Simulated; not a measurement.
**Mo2Rh: one candidate of a structure search**

Aim: relax a trial structure of Mo2Rh and see where it ends.

Computed with an electronic-structure code (DFT PBE, scalar-relativistic, plane waves, PAW, unless a step's input says otherwise).

**1. Starting point**

The structure is cubic, space group Fm-3m (No. 225). Conventional cell: a = 5.945 Å, b = 5.945 Å, c = 5.945 Å, α = 90.00°, β = 90.00°, γ = 90.00°. Mo (site symmetry -43m) has 4 Rh at 2.57 Å as nearest neighbours. Rh (site symmetry m-3m) is surrounded by 8 Mo at 2.57 Å.

Structure file:

```
CELL_PARAMETERS angstrom
0.00000 2.97234 2.97234
2.97234 0.00000 2.97234
2.97234 2.97234 0.00000
ATOMIC_POSITIONS crystal
Mo 0.75000 0.75000 0.75000
Mo 0.25000 0.25000 0.25000
Rh 0.00000 0.00000 0.00000
```

The cell is invented: species swapped into a database cell of K2S (Fm-3m, No. 225), with Mo on the K sites and Rh on the S sites. The dimensions are guesses.

**2. A first look at the guess**

Contents of input.yaml:

```yaml
crystal:
  lattice:
    - [0.0, 2.97234236, 2.97234236]
    - [2.97234236, 0.0, 2.97234236]
    - [2.97234236, 2.97234236, 0.0]
  atoms:
    - { symbol: Mo, position: [0.75, 0.75, 0.75] }
    - { symbol: Mo, position: [0.25, 0.25, 0.25] }
    - { symbol: Rh, position: [0.0, 0.0, 0.0] }
basis:
  ecutwfc: 420
kpoints:
  mp_grid: { grid: [6, 6, 6] }
hamiltonian:
  xc: pbe
scf:
  occupations: { method: gaussian, width: 0.1 }
  lower_state_search: "off"
output:
  forces: true
  stress: true
  eigenvalues: true
```

Command:

```console
> dft run input.yaml --threads 1 --pin off --max-ram 2560MiB --backend cpu --events-out ev --progress --plain --runs-dir out
```

The program printed, shortened:

```text
Warning: RAYON_NUM_THREADS=1 ignored (pool sized by the plan → 1); use --threads N
[...]
Pseudopotentials: kind: paw
Pseudopotential: Mo, paw, valence charge 14, recommended cutoff 420 eV (normal), Mo.paw
Pseudopotential: Rh, paw, valence charge 17, recommended cutoff 420 eV (normal), Rh.paw
Functional definition: PBE
[...]
Crystal: 3 atoms, lattice volume = 52.520 Å³
Basis set: ecut = 420 eV, 965 PW (Γ), exchange–correlation on 60×60×60 points (8 copies of the dense FFT grid, shifted against one another)
Bands: 27, of which v1, the nominal top of the filled ones, is band 23 counted from 1 (22 counted from 0)
Symmetry: 48 space group operations
Space group: Fm-3m (ITA 225), of the structure as read, at distance tolerance 3.7e-5 Å
k-points: 16 of 216
[...]
SCF iter   1: F=—  HF=-16312.625214 eV  |F-HF|=—  |Δ(HF+E_count)|=         —  Δρ=6.78e-3  dr2=9.50e-3  ethr=1.77e-3  ⟨swp⟩=5.2  Hψ=1559  notcnv=0
[...]
SCF iter   6: F=-16312.625827 eV  HF=-16312.625827 eV  |F-HF|=9.48e-10  |Δ(HF+E_count)|=   7.51e-8  Δρ=1.89e-6  dr2=7.53e-10  ethr=1.12e-10  ⟨swp⟩=2.4  Hψ=1455  notcnv=0
[...]
SCF converged after 6 iterations
Free energy (F): -16312.625827 eV
[...]
E sigma→0 (E₀):  -16312.615826 eV
Entropy (-TS):   -0.020002 eV (-6.667 meV/atom)
Fermi energy:    17.991267 eV
[...]
--- Forces (eV/Å), atoms counted from 1 ---
  atom   1  Mo    -0.00000000     0.00000000    -0.00000000
  atom   2  Mo     0.00000000     0.00000000     0.00000000
  atom   3  Rh    -0.00000000     0.00000000    -0.00000000
[...]
--- Stress (GPa, compression-positive) ---
        4.249816      -0.000000      -0.000000
        0.000000       4.249816      -0.000000
        0.000000       0.000000       4.249816
  P = ⅓ Tr σ = 4.2498 GPa (42.498 kbar)
--- Band table (eV; the first three rows and the last of 16) ---
[...]
```

Wall time 1.1 s (1 thread of Arm Neoverse V2, shared host); peak memory 0.3 GiB.

Read-out: pressure 4.2 GPa, largest force 0.00 eV/Å, gap on this mesh none (metal). A cheap, loose relaxation comes first.

**3. Rough relaxation on the coarse mesh**

Changes to input.yaml since step 2:

```diff
@@ -22 +22,6 @@
   eigenvalues: true
+relax:
+  adjacent_minimum: "off"
+  f_tol: 0.04
+  max_steps: 70
+  cell: { stress_tol: 0.4 }
```

Command:

```console
> dft run input.yaml --threads 1 --pin off --max-ram 2560MiB --backend cpu --events-out ev --progress --plain --runs-dir out
```

The program printed:

```text
Warning: RAYON_NUM_THREADS=1 ignored (pool sized by the plan → 1); use --threads N
Engine: dft, aarch64-unknown-linux-gnu
Pseudopotentials: kind: paw
Pseudopotential: Mo, paw, valence charge 14, recommended cutoff 420 eV (normal), Mo.paw
Pseudopotential: Rh, paw, valence charge 17, recommended cutoff 420 eV (normal), Rh.paw
Functional definition: PBE
  parameter kappa = 0.804
  parameter beta = 0.06672455060314922
  exchange = pbe_x(kappa = kappa, mu = beta*pi^2/3)
  correlation = pbe_c(beta = beta)
Crystal: 3 atoms, lattice volume = 52.520 Å³
Basis set: ecut = 420 eV, 965 PW (Γ), exchange–correlation on 60×60×60 points (8 copies of the dense FFT grid, shifted against one another)
Bands: 27, of which v1, the nominal top of the filled ones, is band 23 counted from 1 (22 counted from 0)
Symmetry: 48 space group operations
Space group: Fm-3m (ITA 225), of the structure as read, at distance tolerance 3.7e-5 Å
k-points: 16 of 216
Non-local potential: Mo, projectors of the file, l = 0: 3, l = 1: 2, l = 2: 2, l = 3: 1
Non-local potential: Rh, projectors of the file, l = 0: 3, l = 1: 2, l = 2: 2, l = 3: 1
PAW form: soft (Blöchl's): semilocal exchange-correlation on the pseudo side does not see the compensation charge
PAW one-centre angular grid: Mo, 590 points (default); XC on 64 Gauss nodes
PAW one-centre angular grid: Rh, 590 points (default); XC on 64 Gauss nodes
Initial density: superposition of atomic densities (neutral atoms: chi_scale 0, normalization atom), corrected by the library's trained network
Initial wavefunctions: pseudopotential atomic-orbital guess
Functional: x = pbe(κ = 0.804, μ = 0.2195149727645171), c = pbe(β = 0.06672455060314922)
SCF iter   1: F=—  HF=-16312.625214 eV  |F-HF|=—  |Δ(HF+E_count)|=         —  Δρ=6.78e-3  dr2=9.50e-3  ethr=1.77e-3  ⟨swp⟩=5.2  Hψ=1559  notcnv=0
preconditioner: auto → none  [insulator: Δε(μ)=0.171 eV  Ē_g=4.169 eV  σ=0.100 eV  W_gap=0.55  n_scr=14 (ndim 8)  ℏωp=23.5 eV  f_vac=0.000  D(μ)=3.95/eV (n_scr^D=58)  ε∞_Penn≈32.7]
SCF iter   2: F=—  HF=-16312.625749 eV  |F-HF|=—  |Δ(HF+E_count)|=   5.35e-4  Δρ=2.89e-3  dr2=1.16e-3  ethr=2.11e-5  ⟨swp⟩=1.9  Hψ=634  notcnv=0
SCF iter   3: F=—  HF=-16312.625830 eV  |F-HF|=—  |Δ(HF+E_count)|=   8.07e-5  Δρ=4.91e-4  dr2=4.38e-5  ethr=2.57e-6  ⟨swp⟩=1.9  Hψ=510  notcnv=0
SCF iter   4: F=—  HF=-16312.625827 eV  |F-HF|=—  |Δ(HF+E_count)|=   2.66e-6  Δρ=7.34e-5  dr2=1.58e-6  ethr=9.73e-8  ⟨swp⟩=2.9  Hψ=809  notcnv=0
iter 5 did not close the SCF: its close was put off for the readings that it lacked (scf_convergence_deferred on its scf_iter line)
SCF iter   5: F=-16312.625827 eV  HF=-16312.625827 eV  |F-HF|=6.60e-8  |Δ(HF+E_count)|=   2.16e-7  Δρ=1.67e-5  dr2=5.04e-8  ethr=3.51e-9  ⟨swp⟩=2.9  Hψ=809  notcnv=0
SCF iter   6: F=-16312.625827 eV  HF=-16312.625827 eV  |F-HF|=9.42e-10  |Δ(HF+E_count)|=   7.51e-8  Δρ=1.89e-6  dr2=7.58e-10  ethr=1.12e-10  ⟨swp⟩=2.4  Hψ=1454  notcnv=0
SCF 1 converged in 6 iterations: F = -16312.625827 eV  dr2 = 7.58e-10
relax step   1: F+E_penalty+E_count = -16312.62582722 eV  Δ(F+E_penalty+E_count) = +0.000e0 eV  max|allowed force component| = 3.662e-18 eV/Å  Δτ_max = 0.0000 Å  P = +4.250 GPa  Ω = 52.520 Å³  (6 SCF iters, dr2 threshold 1.00e-7 eV, accepted)
Crystal: 3 atoms, lattice volume = 54.851 Å³
Basis set: ecut = 420 eV, 1067 PW (Γ), exchange–correlation on 60×60×60 points (8 copies of the dense FFT grid, shifted against one another)
Initial density: handed on by an earlier stage of this run
Initial wavefunctions: those handed on with the density
iter 1 solved again at ethr=5.61e-5 eV; its pass at ethr=3.10e-3 eV (dr2=2.52e-2 eV) is discarded
SCF iter   1: F=—  HF=-16312.623523 eV  |F-HF|=—  |Δ(HF+E_count)|=         —  Δρ=5.69e-3  dr2=2.67e-2  ethr=5.61e-5  ⟨swp⟩=1.0  Hψ=2066  notcnv=0
preconditioner: auto → Kerker (q_TF=auto, 2.640 Å⁻¹)  [metal: Δε(μ)=0.118 eV  Ē_g=3.974 eV  σ=0.100 eV  W_gap=0.47  n_scr=14 (ndim 8)  ℏωp=23.0 eV  f_vac=0.002  D(μ)=4.09/eV (n_scr^D=58)]
SCF iter   2: F=—  HF=-16312.621583 eV  |F-HF|=—  |Δ(HF+E_count)|=   1.94e-3  Δρ=2.22e-3  dr2=3.83e-3  ethr=5.61e-5  ⟨swp⟩=1.4  Hψ=439  notcnv=0
preconditioner: auto → none  [insulator: Δε(μ)=0.140 eV  Ē_g=3.965 eV  σ=0.100 eV  W_gap=0.53  n_scr=14 (ndim 8)  ℏωp=23.0 eV  f_vac=0.002  D(μ)=4.02/eV (n_scr^D=58)  ε∞_Penn≈34.6]
SCF iter   3: F=—  HF=-16312.621408 eV  |F-HF|=—  |Δ(HF+E_count)|=   1.75e-4  Δρ=3.46e-4  dr2=3.78e-5  ethr=8.51e-6  ⟨swp⟩=1.8  Hψ=456  notcnv=0
SCF iter   4: F=—  HF=-16312.621426 eV  |F-HF|=—  |Δ(HF+E_count)|=   1.85e-5  Δρ=7.84e-5  dr2=3.52e-6  ethr=8.39e-8  ⟨swp⟩=2.2  Hψ=652  notcnv=0
iter 5 did not close the SCF: its close was put off for the readings that it lacked (scf_convergence_deferred on its scf_iter line)
SCF iter   5: F=-16312.621426 eV  HF=-16312.621426 eV  |F-HF|=7.97e-8  |Δ(HF+E_count)|=   5.39e-8  Δρ=1.34e-5  dr2=1.09e-7  ethr=7.82e-9  ⟨swp⟩=2.2  Hψ=628  notcnv=0
SCF iter   6: F=-16312.621426 eV  HF=-16312.621426 eV  |F-HF|=1.31e-10  |Δ(HF+E_count)|=   1.64e-8  Δρ=3.29e-6  dr2=1.27e-9  ethr=2.42e-10  ⟨swp⟩=2.0  Hψ=1546  notcnv=0
SCF 2 converged in 6 iterations: F = -16312.621426 eV  dr2 = 1.27e-9
relax step   2: F+E_penalty+E_count = -16312.62142621 eV  Δ(F+E_penalty+E_count) = +4.401e-3 eV  max|allowed force component| = 1.060e-17 eV/Å  Δτ_max = 0.0000 Å  P = -4.388 GPa  Ω = 54.851 Å³  energy of the carried Pulay correction = -9.523e-4 eV  (6 SCF iters, dr2 threshold 3.00e-7 eV, rejected (line search))
Crystal: 3 atoms, lattice volume = 53.642 Å³
iter 1 solved again at ethr=1.59e-5 eV; its pass at ethr=3.10e-3 eV (dr2=7.14e-3 eV) is discarded
SCF iter   1: F=—  HF=-16312.639907 eV  |F-HF|=—  |Δ(HF+E_count)|=         —  Δρ=2.85e-3  dr2=6.35e-3  ethr=1.59e-5  ⟨swp⟩=1.1  Hψ=2083  notcnv=0
preconditioner: auto → none  [insulator: Δε(μ)=0.157 eV  Ē_g=4.060 eV  σ=0.100 eV  W_gap=0.54  n_scr=14 (ndim 8)  ℏωp=23.2 eV  f_vac=0.000  D(μ)=3.94/eV (n_scr^D=58)  ε∞_Penn≈33.8]
SCF iter   2: F=—  HF=-16312.639389 eV  |F-HF|=—  |Δ(HF+E_count)|=   5.18e-4  Δρ=7.38e-4  dr2=2.86e-4  ethr=1.41e-5  ⟨swp⟩=1.8  Hψ=449  notcnv=0
SCF iter   3: F=—  HF=-16312.639389 eV  |F-HF|=—  |Δ(HF+E_count)|=   1.77e-7  Δρ=2.05e-4  dr2=1.31e-5  ethr=6.36e-7  ⟨swp⟩=1.7  Hψ=462  notcnv=0
SCF iter   4: F=—  HF=-16312.639397 eV  |F-HF|=—  |Δ(HF+E_count)|=   8.29e-6  Δρ=3.89e-5  dr2=3.59e-7  ethr=2.90e-8  ⟨swp⟩=2.2  Hψ=652  notcnv=0
SCF iter   5: F=—  HF=-16312.639398 eV  |F-HF|=—  |Δ(HF+E_count)|=   7.39e-7  Δρ=8.24e-6  dr2=2.22e-8  ethr=7.97e-10  ⟨swp⟩=2.0  Hψ=742  notcnv=0
SCF iter   6: F=-16312.639398 eV  HF=-16312.639398 eV  |F-HF|=2.18e-11  |Δ(HF+E_count)|=   3.71e-9  Δρ=8.54e-7  dr2=1.63e-10  ethr=4.27e-12  ⟨swp⟩=4.4  Hψ=1597  notcnv=0
SCF 3 converged in 6 iterations: F = -16312.639398 eV  dr2 = 1.63e-10
relax step   3: F+E_penalty+E_count = -16312.63939780 eV  Δ(F+E_penalty+E_count) = -1.357e-2 eV  max|allowed force component| = 1.041e-17 eV/Å  Δτ_max = 0.0000 Å  P = -0.158 GPa  Ω = 53.642 Å³  energy of the carried Pulay correction = -4.634e-4 eV  (6 SCF iters, accepted)
Initial wavefunctions: pseudopotential atomic-orbital guess (no wavefunctions were taken with the density)
iter 1 solved again at ethr=1.27e-7 eV; its pass at ethr=3.10e-3 eV (dr2=5.72e-5 eV) is discarded
SCF iter   1: F=—  HF=-16312.639637 eV  |F-HF|=—  |Δ(HF+E_count)|=         —  Δρ=2.97e-4  dr2=1.15e-6  ethr=1.27e-7  ⟨swp⟩=3.2  Hψ=2702  notcnv=0
preconditioner: auto → none  [insulator: Δε(μ)=0.165 eV  Ē_g=4.067 eV  σ=0.100 eV  W_gap=0.57  n_scr=14 (ndim 8)  ℏωp=23.2 eV  f_vac=0.000  D(μ)=3.97/eV (n_scr^D=58)  ε∞_Penn≈33.6]
SCF iter   2: F=—  HF=-16312.639792 eV  |F-HF|=—  |Δ(HF+E_count)|=   1.55e-4  Δρ=1.48e-4  dr2=2.75e-7  ethr=2.55e-9  ⟨swp⟩=2.3  Hψ=666  notcnv=0
SCF iter   3: F=—  HF=-16312.639845 eV  |F-HF|=—  |Δ(HF+E_count)|=   5.26e-5  Δρ=5.54e-6  dr2=7.15e-9  ethr=6.12e-10  ⟨swp⟩=1.0  Hψ=432  notcnv=0
iter 4 did not close the SCF: its close was put off for the readings that it lacked (scf_convergence_deferred on its scf_iter line)
SCF iter   4: F=-16312.639845 eV  HF=-16312.639845 eV  |F-HF|=1.04e-9  |Δ(HF+E_count)|=   4.07e-8  Δρ=9.80e-7  dr2=1.17e-10  ethr=1.59e-11  ⟨swp⟩=2.0  Hψ=787  notcnv=0
iter 5 did not close the SCF: its close was put off for the readings that it lacked (scf_convergence_deferred on its scf_iter line)
SCF iter   5: F=-16312.639845 eV  HF=-16312.639845 eV  |F-HF|=4.37e-11  |Δ(HF+E_count)|=   1.01e-9  Δρ=2.26e-7  dr2=6.83e-12  ethr=1.00e-12  ⟨swp⟩=1.0  Hψ=432  notcnv=0
SCF iter   6: F=-16312.639845 eV  HF=-16312.639845 eV  |F-HF|=9.09e-12  |Δ(HF+E_count)|=  5.28e-11  Δρ=2.58e-8  dr2=2.94e-13  ethr=1.00e-12  ⟨swp⟩=2.0  Hψ=980  notcnv=0
SCF 4 converged in 6 iterations: F = -16312.639845 eV  dr2 = 2.94e-13
relax step   4: F+E_penalty+E_count = -16312.63984465 eV  Δ(F+E_penalty+E_count) = -4.469e-4 eV  max|allowed force component| = 8.866e-18 eV/Å  Δτ_max = 0.0000 Å  P = -0.162 GPa  Ω = 53.642 Å³  stress off target by 1.62e-1 GPa  SCF on the basis re-selected at this cell (its energy is not comparable with the rows above)  (6 SCF iters)
basis re-selected at this cell: Δ(F+E_penalty+E_count) = -4.469e-4 eV, ΔP = -0.003 GPa vs the last step (what re-selecting the basis moved, of the pressure what is left beyond the Pulay correction that the steps carried, after the strain that the cell walked since its last selection, with what the two solves' SCF thresholds leave and, on support functions, any second-order correction that the steps lacked; it is no measure of the basis error at this ecutwfc). This SCF's stress stands 1.62e-1 GPa from its target on what of the cell is left free (relax.cell.stress_tol is 4.00e-1 GPa) and its largest allowed force component is 8.87e-18 eV/Å (relax.f_tol is 4.00e-2 eV/Å): within both
SCF converged after 6 iterations
Free energy (F): -16312.639845 eV
Harris-Foulkes:  -16312.639845 eV  (|F-HF|=9.09e-12)
Internal energy: -16312.619984 eV  (E = F + TS)
E sigma→0 (E₀):  -16312.629914 eV
Entropy (-TS):   -0.019860 eV (-6.620 meV/atom)
Fermi energy:    17.528650 eV
--- Per-component energies (eV) ---
  E_band       = -380.165970
  E_kinetic    = 1451.510094
  E_local      = -4103.670942  (includes V_loc(G=0)·N_el)
  E_nonlocal   = 640.096541
  E_hartree    = 1461.631509
  E_xc         = -586.478737
  E_vxc        = -733.348727  (∫ρ·V_xc dr)
  E_paw        = -9988.854339  (= ΣΔE_a)
  E_vpaw       = -558.016944  (= ΣTr[D̂ρ^β])
  E_aug_tail   = 0.000990  (compensation charges beyond the density's cutoff)
  E_ewald      = -5186.855101
  E_smearing   = -0.019860  (= −TS)
  E_closure    = 0.000000  (closes the sum)
  Σ components = -16312.639845   (vs F -16312.639845, Δ=0.00e0)
--- Forces (eV/Å), atoms counted from 1 ---
  atom   1  Mo     0.00000000     0.00000000    -0.00000000
  atom   2  Mo    -0.00000000    -0.00000000    -0.00000000
  atom   3  Rh     0.00000000    -0.00000000     0.00000000
  max |Σ_I F_I| component: 4.63e-18 eV/Å
--- Stress (GPa, compression-positive) ---
       -0.161757       0.000000       0.000000
        0.000000      -0.161757      -0.000000
        0.000000      -0.000000      -0.161757
  P = ⅓ Tr σ = -0.1618 GPa (-1.618 kbar)
--- Band table (eV; the first three rows and the last of 16) ---
  k-point 0: bands = ["-61.7512", "-43.5330", "-43.4214", "-29.6570", "-29.6570", "-29.6570", "-17.7287", "-17.7287", "-17.7287", "-17.3843", "-17.3843", "-17.3843", "10.8567", "12.5214", "12.5214", "13.9379", "13.9379", "13.9379", "14.7887", "14.7887", "14.7887", "17.7264", "17.7264", "19.8478", "19.8478", "19.8478", "20.7724"]
  k-point 1: bands = ["-61.7511", "-43.5261", "-43.4290", "-29.6576", "-29.6576", "-29.6556", "-17.7058", "-17.7058", "-17.7015", "-17.4179", "-17.4076", "-17.4076", "11.3008", "12.7155", "12.7155", "13.5968", "13.7728", "13.7728", "15.1131", "15.1283", "15.1283", "17.6823", "17.6823", "19.0981", "19.4068", "19.4068", "20.4346"]
  k-point 2: bands = ["-61.7509", "-43.5067", "-43.4500", "-29.6589", "-29.6589", "-29.6526", "-17.6436", "-17.6436", "-17.6390", "-17.4929", "-17.4704", "-17.4704", "12.3943", "13.1908", "13.1908", "13.4492", "13.5449", "13.5449", "15.0277", "15.7908", "15.7908", "17.5139", "17.5139", "18.0945", "18.5724", "18.5724", "19.7053"]
  k-point 15: bands = ["-61.7507", "-43.4892", "-43.4691", "-29.6627", "-29.6581", "-29.6491", "-17.8028", "-17.7544", "-17.6469", "-17.4612", "-17.3567", "-17.3352", "12.6532", "12.7423", "12.9919", "13.5307", "14.0108", "14.6898", "15.0234", "15.7060", "16.5535", "17.3227", "17.6789", "18.5469", "18.6243", "19.0258", "19.3473"]
--- Relaxed structure (3 steps of the walk, 2 accepted, 1 SCFs on fresh bases) ---
  F+E_penalty+E_count = -16312.63984465 eV   max|allowed force component| = 8.866e-18 eV/Å   (the final SCF, on the basis selected at the relaxed cell)
  cell:  # Å, volume = 53.6419 Å³
    - [-2.834300693298172e-34, 2.99335364260605, 2.99335364260605]
    - [2.99335364260605, -5.09537203289559e-34, 2.99335364260605]
    - [2.99335364260605, 2.99335364260605, -3.120915370148549e-34]
  atoms:
    - { symbol: Mo, position: [0.7500000000000001, 0.7500000000000001, 0.7500000000000001] }
    - { symbol: Mo, position: [0.25, 0.25, 0.25] }
    - { symbol: Rh, position: [-1.8898548655510325e-35, 1.1699101548649249e-35, 2.598550440132669e-35] }
```

Wall time 5 s (1 thread of Arm Neoverse V2, shared host); peak memory 0.32 GiB.

The steps of the relaxation:

```csv
step,E - E(step 1) (eV/cell),largest force component (eV/Å),pressure (GPa),volume (Å³)
1,0.0000,0.0000,4.25,52.52
2,0.0044,0.0000,-4.39,54.85
3,-0.0136,0.0000,-0.16,53.64
4,-0.0140,0.0000,-0.16,53.64
```

Step 1 is the start. Step 4 repeats the geometry before it on a plane-wave basis chosen anew for that cell, so its energy need not be comparable with the rows above. Step 2 was tried and not accepted.

Lengths and angles in the start's conventional setting:

|  | before | after | change |
| --- | --- | --- | --- |
| a (Å) | 5.945 | 5.987 | +0.7 % |
| b (Å) | 5.945 | 5.987 | +0.7 % |
| c (Å) | 5.945 | 5.987 | +0.7 % |
| volume (Å³/atom) | 17.51 | 17.88 | +2.1 % |
| shortest distance (Å) | 2.574 | 2.592 | +0.7 % |
| space group (0.01 Å) | Fm-3m | Fm-3m | same |

The run keeps the 48 symmetry operations of the start, so it could not have lowered the symmetry.

**4. Spin check on a coarse mesh**

Contents of input.yaml:

```yaml
crystal:
  lattice:
    - [0.0, 2.9933536426, 2.9933536426]
    - [2.9933536426, 0.0, 2.9933536426]
    - [2.9933536426, 2.9933536426, 0.0]
  atoms:
    - { symbol: Mo, position: [0.75, 0.75, 0.75], spin: 1.0 }
    - { symbol: Mo, position: [0.25, 0.25, 0.25], spin: 1.0 }
    - { symbol: Rh, position: [0.0, 0.0, 0.0], spin: 1.0 }
basis:
  ecutwfc: 420
kpoints:
  mp_grid: { grid: [6, 6, 6] }
hamiltonian:
  xc: pbe
scf:
  occupations: { method: gaussian, width: 0.1 }
  lower_state_search: "off"
output:
  forces: true
  stress: true
  eigenvalues: true
  populations: true
magnetization:
  spin_polarized: true
```

Command:

```console
> dft run input.yaml --threads 1 --pin off --max-ram 2560MiB --backend cpu --events-out ev --progress --plain --runs-dir out
```

The program printed, shortened:

```text
[...]
SCF converged after 16 iterations
Magnetization: -0.0000 μB (22.5000 up, 22.5000 down)
Absolute magnetization: 0.0000 μB (∫|ρ↑−ρ↓|, with the PAW one-centre terms)
Spin contamination: 0.0000 ħ² per cell (⟨S²⟩ above its minimum at these occupations)
Per-site moments (μB) at R_I (Å): [(-1.769659920648475e-6, 1.0693321225134425), (-1.7696599206851053e-6, 1.0693321225134427), (-2.1771267596223745e-6, 1.0693321225134425)]
Free energy (F): -16312.639845 eV
[...]
E sigma→0 (E₀):  -16312.629915 eV
Entropy (-TS):   -0.019860 eV (-6.620 meV/atom)
Fermi energy:    17.528645 eV
[...]
--- Forces (eV/Å), atoms counted from 1 ---
  atom   1  Mo     0.00000000     0.00000000     0.00000000
  atom   2  Mo     0.00000000    -0.00000000    -0.00000000
  atom   3  Rh    -0.00000000     0.00000000    -0.00000000
[...]
--- Stress (GPa, compression-positive) ---
       -0.161767       0.000000       0.000000
       -0.000000      -0.161767      -0.000000
       -0.000000       0.000000      -0.161767
  P = ⅓ Tr σ = -0.1618 GPa (-1.618 kbar)
--- Band table (eV; the first three rows and the last of 32) ---
[...]
--- Löwdin populations: 3 sites ---
  site symbol       q [e]    m [muB]
     0     Mo     13.9695    -0.0000
     1     Mo     13.9695    -0.0000
     2     Rh     16.8101    -0.0000
  spilling = 0.005577 (of n_electrons = 45.000000)
```

Run time: 4.3 s. Hardware: 1 thread of Arm Neoverse V2, shared host; peak memory 0.32 GiB.

Per atom:

```
atom  Löwdin electrons
 Mo1             13.97
 Mo2             13.97
 Rh3             16.81
```

The Löwdin counts miss 0.25 of the 45 electrons, which the atomic orbitals do not span, so they are no charges.

The same cell is solved with trial moments on Mo and Rh. The largest site moment that stays is 0.00 μB and the cell's total 0.00 μB. The workflow keeps spin only above 0.25 μB on a site, so the next run goes without spin.

[end of part 1 of 2]
